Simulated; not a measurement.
**H3NOSi: interaction energy of a dimer with the counterpoise correction in Python**

How strongly do two molecules of H3NOSi bind, and how much of that is basis error? The task is the interaction energy of a dimer with the counterpoise correction, for H3NOSi.

Computed with an electronic-structure code through its Python package. Level of theory: PBE0/def2-SVPD.

## (1) Starting point

Bond lengths: N1–Si2 1.634 Å, Si2–O3 1.627 Å, N1–H4 1.005 Å, N1–H5 1.052 Å, O3–H6 0.966 Å. Angles: N1–Si2–O3 99.4°, Si2–N1–H4 110.4°, Si2–N1–H5 111.4°, H4–N1–H5 99.5°, Si2–O3–H6 117.3°.

No structure file is read: the coordinates are typed or built in the script.

## (2) The script

h3nosi_dimer.py reads:

```python
# -*- coding: utf-8 -*-
"""Binding of a H3NOSi dimer at a trial geometry."""

import dft as az

BASIS_SET = "def2-SVPD"
FUNCTIONAL = "pbe0"

FIRST = [
    ("N", (-0.8283, 0.003, -0.2548)),
    ("Si", (0.6304, -0.6052, -0.6716)),
    ("O", (1.4819, -0.1858, 0.6496)),
    ("H", (-1.4844, -0.1158, -1.0062)),
    ("H", (-0.8069, 1.0542, -0.2073)),
    ("H", (1.0075, -0.1506, 1.4903)),
]
SECOND = [
    ("N", (-0.7111, 0.0196, 2.8281)),
    ("Si", (-1.1108, 1.5972, 2.6767)),
    ("O", (-2.6426, 1.4354, 2.1534)),
    ("H", (0.2536, -0.0729, 3.0928)),
    ("H", (-0.6813, -0.4607, 1.892)),
    ("H", (-3.1376, 0.6652, 2.4615)),
]

def energy(atoms, ghosts=()):
    molecule = az.Crystal.molecule()
    for symbol, xyz in atoms:
        molecule = molecule.atom(symbol, xyz)
    calc = (
        molecule.calculation()
        .basis(gaussian=BASIS_SET)
        .functional(FUNCTIONAL)
    )
    deck = calc.input()
    if ghosts:
        deck = deck.set(az.key.basis.gaussian.ghost_atoms, [{"symbol": s, "position_ang": list(xyz)} for s, xyz in ghosts])
    return az.Session.from_dict(deck).plan().execute().report["free_energy_ev"]

# ghost atoms carry the functions of the partner
both = energy(FIRST + SECOND)
alone = energy(FIRST) + energy(SECOND)
ghosted = energy(FIRST, SECOND) + energy(SECOND, FIRST)
print(f"dimer {both:.6f} eV")
print(f"interaction, uncorrected   {(both - alone):8.3f} eV")
print(f"interaction, counterpoise  {(both - ghosted):8.3f} eV")
print(f"basis-set superposition    {(alone - ghosted):8.3f} eV")
```

## (3) Running it

Started as:

```sh
> python h3nosi_dimer.py
```

The program printed:

```text
dimer -22903.511829 eV
interaction, uncorrected      0.136 eV
interaction, counterpoise     0.213 eV
basis-set superposition       0.076 eV
```

It took 42 s on 1 thread of Arm Neoverse N1, shared host; peak memory 0.47 GiB.

## (4) The engine's runs

From the records of these 5 runs:

```tsv
run	system	ghost atoms	energy (eV)	SCF cycles	CPU time (s)
1	H6N2O2Si2	not set	-22903.5118	19	16
2	H3NOSi	not set	-11451.8241	16	2.8
3	H3NOSi	not set	-11451.8240	16	2.9
4	H3NOSi	a list of 6	-11451.8637	16	10
5	H3NOSi	a list of 6	-11451.8607	16	10
```

Totals carry meaning only in balanced differences at one level of theory.

## (5) Outcome

```
                        quantity     value
 interaction energy, uncorrected  0.136 eV
interaction energy, counterpoise  0.213 eV
                   runs compared         5
```

**Reading.** The pair is unbound at this geometry and level. Uncorrected it is 0.136 eV, with the counterpoise correction 0.213 eV; the difference, 0.08 eV, is the superposition error. The pose is repulsive. Notes:
- The dimer is a generated trial pose of unrelaxed monomers, not a minimum, so the figure is no binding energy, and the basis set is small.
- This level lacks the dispersion part of the attraction (electrostatics and induction are there), which can decide the sign where the interaction is weak.
